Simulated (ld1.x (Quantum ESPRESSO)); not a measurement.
# Erbium: generating and testing a TM potential, part 2 of 2

Aim: build the potential from the settings below, then test how well it stands in for the atom: other configurations, scattering, ghost states and the plane-wave cutoff that it needs.

ld1.x (Quantum ESPRESSO) 7.5; PBE, scalar-relativistic. The steps go on from the part before.

## (3) Configuration tests

Contents of Er.test.in:

```
 &input
   title='Er', zed=68., rel=1, dft='PBE', iswitch=2,
   config='[Xe] 4f12 5d0 6s2 6p0'
 /
 &test
   file_pseudo='Er.UPF', nconf=8,
   configts(1)='4f12 5s2 5p6 5d0 6s2 6p0',
   configts(2)='4f12 5s2 5p6 5d0 6s1 6p0',
   configts(3)='4f12 5s2 5p6 5d0 6s0 6p0',
   configts(4)='4f11 5s2 5p6 5d0 6s0 6p0',
   configts(5)='4f12 5s2 5p6 5d0 6s0 6p2',
   configts(6)='4f12 5s2 5p5 5d0 6s2 6p0',
   configts(7)='4f12 5s2 5p6 5d0 6s1 6p1',
   configts(8)='4f10 5s2 5p6 5d0 6s0 6p0'
 /
```

On the command line:

```sh
$ ld1.x < Er.test.in > Er.test.out
```

Er.test.out, the pseudopotential blocks, each with the warnings that came before it:

```text
     BEWARE! Errors in PS-KS equations
     Warning: n=4, l=3 expected 0 nodes, found 1
     ---------------------- Testing the pseudopotential ----------------------

     Er
     scalar relativistic calculation

     atomic number is 68.00   valence charge is 22.00
     dft =PBE   lsd =0 sic =0 latt =0  beta=0.20 tr2=1.0E-14
     mesh =1267 r(mesh) = 100.03222 xmin = -7.00 dx = 0.01250

     n l     nl             e AE (Ry)        e PS (Ry)    De AE-PS (Ry)
     4 3     4F   1(12.00)       -0.23043       -0.23039       -0.00004
     1 0     5S   1( 2.00)       -3.81161       -3.81162        0.00001
     2 1     5P   1( 6.00)       -1.93906       -1.93908        0.00002
     3 2     5D   1( 0.00)       -0.06717       -0.06717       -0.00000
     2 0     6S   1( 2.00)       -0.28155       -0.30240        0.02085  !
     3 1     6P   1( 0.00)       -0.08328       -0.08388        0.00060

     eps = 7.3E-15  iter = 29

     Etot =  -26172.745710 Ry,  -13086.372855 Ha, -356098.346315 eV
     Etotps =  -378.796934 Ry,    -189.398467 Ha,   -5153.794836 eV

     Ekin =     463.100354 Ry,     231.550177 Ha,    6300.801302 eV
     Encl =    -775.654763 Ry,    -387.827382 Ha,  -10553.320678 eV
     Ehrt =     367.203059 Ry,     183.601530 Ha,    4996.052140 eV
     Ecxc =     -36.402404 Ry,     -18.201202 Ha,    -495.279940 eV
     Epseu=    -397.043180 Ry,    -198.521590 Ha,   -5402.047659 eV

     ---------------------- End of pseudopotential test ----------------------

     ---------------------- Testing the pseudopotential ----------------------

     Er
     [...]
     n l     nl             e AE (Ry)        e PS (Ry)    De AE-PS (Ry)
     4 3     4F   1(12.00)       -0.71428       -0.73395        0.01967  !
     1 0     5S   1( 2.00)       -4.30073       -4.31956        0.01884  !
     2 1     5P   1( 6.00)       -2.42710       -2.44538        0.01828  !
     3 2     5D   1( 0.00)       -0.48993       -0.50219        0.01226  !
     2 0     6S   1( 1.00)       -0.66574       -0.70358        0.03784  !
     3 1     6P   1( 0.00)       -0.40271       -0.41014        0.00743  !

     eps = 4.4E-15  iter = 18

     Etot =  -26172.276656 Ry,  -13086.138328 Ha, -356091.964506 eV
     Etotps =  -378.298807 Ry,    -189.149403 Ha,   -5147.017471 eV
     dEtot_ae =       0.469054 Ry
     dEtot_ps =       0.498127 Ry,   Delta E=      -0.029073 Ry

     [...]
     ---------------------- End of pseudopotential test ----------------------

     ---------------------- Testing the pseudopotential ----------------------

     Er
     [...]
     n l     nl             e AE (Ry)        e PS (Ry)    De AE-PS (Ry)
     4 3     4F   1(12.00)       -1.28158       -1.32959        0.04801  !
     1 0     5S   1( 2.00)       -4.87461       -4.91852        0.04391  !
     2 1     5P   1( 6.00)       -2.99670       -3.03843        0.04174  !
     3 2     5D   1( 0.00)       -0.99065       -1.02053        0.02989  !
     2 0     6S   1( 0.00)       -1.09388       -1.15609        0.06221  !
     3 1     6P   1( 0.00)       -0.75666       -0.77578        0.01912  !

     eps = 9.6E-15  iter = 18

     Etot =  -26171.398004 Ry,  -13085.699002 Ha, -356080.009848 eV
     Etotps =  -377.370734 Ry,    -188.685367 Ha,   -5134.390406 eV
     dEtot_ae =       1.347706 Ry
     dEtot_ps =       1.426199 Ry,   Delta E=      -0.078494 Ry

     [...]
     ---------------------- End of pseudopotential test ----------------------

     ---------------------- Testing the pseudopotential ----------------------

     Er
     [...]
     n l     nl             e AE (Ry)        e PS (Ry)    De AE-PS (Ry)
     4 3     4F   1(11.00)       -2.60479       -2.67289        0.06811  !
     1 0     5S   1( 2.00)       -6.02604       -6.08087        0.05484  !
     2 1     5P   1( 6.00)       -4.06990       -4.11002        0.04012  !
     3 2     5D   1( 0.00)       -1.83607       -1.86302        0.02695  !
     2 0     6S   1( 0.00)       -1.74015       -1.84839        0.10824  !
     3 1     6P   1( 0.00)       -1.30360       -1.33032        0.02671  !

     eps = 8.1E-15  iter = 22

     Etot =  -26169.471292 Ry,  -13084.735646 Ha, -356053.795591 eV
     Etotps =  -375.389097 Ry,    -187.694549 Ha,   -5107.428857 eV
     dEtot_ae =       3.274418 Ry
     dEtot_ps =       3.407837 Ry,   Delta E=      -0.133419 Ry

     [...]
     ---------------------- End of pseudopotential test ----------------------

     BEWARE! Errors in PS-KS equations
     Warning: n=3, l=2 expected 0 nodes, found 1
     ---------------------- Testing the pseudopotential ----------------------

     Er
     [...]
     n l     nl             e AE (Ry)        e PS (Ry)    De AE-PS (Ry)
     4 3     4F   1(12.00)       -0.44195       -0.85881        0.41686  !
     1 0     5S   1( 2.00)       -4.03097       -4.45025        0.41928  !
     2 1     5P   1( 6.00)       -2.15582       -2.57835        0.42254  !
     3 2     5D   1( 0.00)       -0.21525       -0.27983        0.06458  !
     2 0     6S   1( 0.00)       -0.39589       -0.22123       -0.17467  !
     3 1     6P   1( 2.00)       -0.17079       -0.00000       -0.17079  !

     eps = 5.4E-15  iter = 39

     Etot =  -26172.321736 Ry,  -13086.160868 Ha, -356092.577850 eV
     Etotps =  -377.592091 Ry,    -188.796046 Ha,   -5137.402122 eV
     dEtot_ae =       0.423974 Ry
     dEtot_ps =       1.204842 Ry,   Delta E=      -0.780868 Ry

     [...]
     ---------------------- End of pseudopotential test ----------------------

     ---------------------- Testing the pseudopotential ----------------------

     Er
     [...]
     n l     nl             e AE (Ry)        e PS (Ry)    De AE-PS (Ry)
     4 3     4F   1(12.00)       -1.09390       -1.07438       -0.01952  !
     1 0     5S   1( 2.00)       -4.67479       -4.66548       -0.00930  !
     2 1     5P   1( 5.00)       -2.76380       -2.76055       -0.00325
     3 2     5D   1( 0.00)       -0.68806       -0.68681       -0.00124
     2 0     6S   1( 2.00)       -0.78302       -0.82137        0.03835  !
     3 1     6P   1( 0.00)       -0.47540       -0.47714        0.00173

     eps = 8.7E-15  iter = 16

     Etot =  -26170.407955 Ry,  -13085.203978 Ha, -356066.539543 eV
     Etotps =  -376.457515 Ry,    -188.228757 Ha,   -5121.965423 eV
     dEtot_ae =       2.337755 Ry
     dEtot_ps =       2.339419 Ry,   Delta E=      -0.001664 Ry

     [...]
     ---------------------- End of pseudopotential test ----------------------

     Warning: convergence not achieved
     Warning: n=1, l=0 expected 0 nodes, found 1
     Warning: n=2, l=0 expected 1 nodes, found 0
     Warning: n=2, l=1 expected 0 nodes, found 1
     ---------------------- Testing the pseudopotential ----------------------

     Er
     [...]
     n l     nl             e AE (Ry)        e PS (Ry)    De AE-PS (Ry)
     4 3     4F   1(12.00)       -0.34123       -0.00000       -0.34123  !
     1 0     5S   1( 2.00)       -3.92643       -0.00000       -3.92643  !
     2 1     5P   1( 6.00)       -2.05284       -0.00018       -2.05266  !
     3 2     5D   1( 0.00)       -0.14494       -0.14494        0.00000
     2 0     6S   1( 1.00)       -0.34408       -0.00000       -0.34408  !
     3 1     6P   1( 1.00)       -0.13165       -0.00000       -0.13165  !

     eps = 8.6E-01  iter =201

     Etot =  -26172.540366 Ry,  -13086.270183 Ha, -356095.552465 eV
     Etotps =    -7.621506 Ry,      -3.810753 Ha,    -103.695875 eV
     dEtot_ae =       0.205344 Ry
     dEtot_ps =     371.175427 Ry,   Delta E=    -370.970083 Ry

     [...]
     ---------------------- End of pseudopotential test ----------------------

     ---------------------- Testing the pseudopotential ----------------------

     Er
     [...]
     n l     nl             e AE (Ry)        e PS (Ry)    De AE-PS (Ry)
     4 3     4F   1(10.00)       -4.13062       -4.22160        0.09098  !
     1 0     5S   1( 2.00)       -7.30018       -7.37335        0.07317  !
     2 1     5P   1( 6.00)       -5.25451       -5.29092        0.03641  !
     3 2     5D   1( 0.00)       -2.80552       -2.81989        0.01438  !
     2 0     6S   1( 0.00)       -2.46797       -2.65209        0.18411  !
     3 1     6P   1( 0.00)       -1.93999       -1.97762        0.03763  !

     eps = 5.1E-16  iter = 24

     Etot =  -26166.115504 Ry,  -13083.057752 Ha, -356008.137769 eV
     Etotps =  -371.956881 Ry,    -185.978440 Ha,   -5060.731171 eV
     dEtot_ae =       6.630206 Ry
     dEtot_ps =       6.840053 Ry,   Delta E=      -0.209847 Ry

     [...]
     ---------------------- End of pseudopotential test ----------------------
```

2 tests gave no usable energy difference (4f12 5s2 5p6 5d0 6s0 6p2; 4f12 5s2 5p6 5d0 6s1 6p1).

The tests as a table, with energies relative to 4f12 5s2 5p6 5d0 6s2 6p0.

```tsv
valence configuration	charge	ΔE all-electron (eV)	error AE − PS (meV)
4f12 5s2 5p6 5d0 6s1 6p0	+1	6.382	-396
4f12 5s2 5p6 5d0 6s0 6p0	+2	18.336	-1068
4f11 5s2 5p6 5d0 6s0 6p0	+3	44.551	-1815
4f12 5s2 5p5 5d0 6s2 6p0	+1	31.807	-23
4f10 5s2 5p6 5d0 6s0 6p0	+4	90.209	-2855
```

## (4) Does it scatter like the atom?

Taken from the files of the generation run. The phase is arctan(r·u′/u) with u = r·R, unwrapped, with energies in Ry. A pole is an energy at which the radial function vanishes at the test radius. The pseudo phase is shifted by a multiple of π to meet the all-electron one at the reference energy. Levels narrower than the energy grid can be missing from the poles. The last column is the largest difference on the grid between −1 and +1 Ry.

| channel | radius (bohr) | reference (Ry) | poles AE | poles PS | window around the reference with phases within 0.05 rad (Ry) | largest difference near zero (rad) |
| --- | --- | --- | --- | --- | --- | --- |
| s | 3.16 | -3.81 | -3.80, 1.61 | -3.80, 1.29 | below -0.6 | 0.224 |
| p | 3.16 | -1.94 | -1.87, 2.81 | -1.87, 2.72 | below 4.7 | 0.041 |
| d | 3.16 | -0.07 | 0.55, 4.96 | 0.55, 5.00 | below 2.3 | 0.001 |
| f | 3.16 | -0.23 | -0.21, 3.09 | -0.21, 3.11 | below 4.7 | 0.002 |

Phases (rad) along the scan:

| E (Ry) | s AE | s PS | f AE | f PS |
| --- | --- | --- | --- | --- |
| -6.00 | 1.432 | 1.432 | 1.448 | 1.448 |
| -5.48 | 1.424 | 1.424 | 1.443 | 1.443 |
| -4.96 | 1.414 | 1.414 | 1.437 | 1.437 |
| -4.44 | 1.400 | 1.400 | 1.431 | 1.431 |
| -3.92 | 1.345 | 1.345 | 1.423 | 1.423 |
| -3.40 | -1.751 | -1.751 | 1.414 | 1.414 |
| -2.88 | -1.778 | -1.778 | 1.403 | 1.403 |
| -2.36 | -1.810 | -1.810 | 1.389 | 1.389 |
| -1.84 | -1.856 | -1.858 | 1.372 | 1.372 |
| -1.32 | -1.938 | -1.944 | 1.348 | 1.348 |
| -0.80 | -2.128 | -2.155 | 1.311 | 1.311 |
| -0.28 | -2.868 | -3.078 | 1.086 | 1.085 |
| 0.24 | -4.188 | -4.312 | -1.928 | -1.929 |
| 0.76 | -4.537 | -4.596 | -2.123 | -2.124 |
| 1.28 | -4.663 | -4.711 | -2.819 | -2.827 |
| 1.80 | -4.736 | -4.790 | -4.150 | -4.154 |
| 2.32 | -4.794 | -4.871 | -4.529 | -4.529 |
| 2.84 | -4.856 | -5.006 | -4.668 | -4.666 |
| 3.36 | -4.944 | -5.436 | -4.753 | -4.750 |
| 3.88 | -5.124 | -7.080 | -4.834 | -4.826 |
| 4.40 | -5.795 | -7.585 | -4.952 | -4.930 |
| 4.92 | -7.194 | -7.721 | -5.279 | -5.170 |

## (5) Cutoff and ghost test in a Bessel basis

This step uses the generator's waves and projectors in a separate script. Basis: spherical Bessel functions vanishing at 20 bohr, q² up to the cutoff; potential fixed at the reference.

All-electron valence levels (Ry): 5p -1.9391, 6p -0.0833, 5d -0.0672, 4f -0.2304, 5s -3.8116, 6s -0.2816. The lowest levels of each channel (Ry) by cutoff; the last column sums, over occupied levels, occupation times the distance from the level at 400 Ry. A positive value at high cutoff is not a bound level.

| cutoff (Ry) | p #1 | p #2 | d #1 | f #1 | s #1 | s #2 | Σ f·Δε (mRy) |
| --- | --- | --- | --- | --- | --- | --- | --- |
| 8 | -1.7718 | -0.0732 | -0.0331 | 0.0963 | -3.5743 | -0.2871 | 5423.9 |
| 18 | -1.8910 | -0.0816 | -0.0668 | 0.0963 | -3.7543 | -0.2951 | 4332.6 |
| 35 | -1.9348 | -0.0835 | -0.0672 | 0.0963 | -3.8002 | -0.3018 | 3964.3 |
| 55 | -1.9376 | -0.0838 | -0.0672 | 0.0963 | -3.8104 | -0.3022 | 3926.7 |
| 90 | -1.9390 | -0.0838 | -0.0672 | 0.0963 | -3.8115 | -0.3024 | 3915.4 |
| 140 | -1.9391 | -0.0838 | -0.0672 | 0.0963 | -3.8116 | -0.3024 | 3914.5 |
| 230 | -1.9391 | -0.0838 | -0.0672 | -0.1491 | -3.8116 | -0.3024 | 970.2 |
| 400 | -1.9391 | -0.0838 | -0.0672 | -0.2299 | -3.8116 | -0.3024 | 0.0 |

The sum stays within 10 mRy only somewhere over 300 Ry and within 1 mRy only somewhere over 300 Ry. The sum leaves out empty levels, which can need more. Ghost test: no level below the all-electron spectrum of its channel (p, d, f, s tested).

## (6) Summary of results

This closing draws on all 2 parts.

| quantity | value |
| --- | --- |
| cutoffs for 10 and 1 mRy, occupied levels | over 300 Ry and over 300 Ry |
| bound ghosts | none found |
| largest miss of a reference level | 284 meV (6s) |
| largest test error (AE − PS) | -2855 meV, for 4f10 5s2 5p6 5d0 6s0 6p0 (2 tests unsolved) |
| largest phase difference near zero energy, channels read | 0.224 rad |

**Reading.** Already in the reference configuration the 6s level is off by 284 meV; it has no partial wave or projector of its own. The worst unpolarised test, 4f10 5s2 5p6 5d0 6s0 6p0, is off by 2855 meV on 90.2 eV; by total energies transferability rates as poor. That test lies far up in energy; among those under 40 eV, nearer to bonding, the largest error is 1068 meV. Of the tests 2 gave no usable energy difference, which is a warning in itself. The potential is very hard: the looser tolerance needs over 300 Ry. The slowest occupied level is 4f: taken alone it needs over 300 Ry to come within 1 mRy, against 70 Ry for 5p. The Bessel-basis test finds no level below the valence levels. Of the channels read, s scatters worst near zero energy, by up to 0.22 rad. These are tests on the free atom; a crystal test is still owed.

The calculation behind this took 4.6 s of wall time on one thread of Arm Neoverse V1. The machine was shared, so the time is rough.
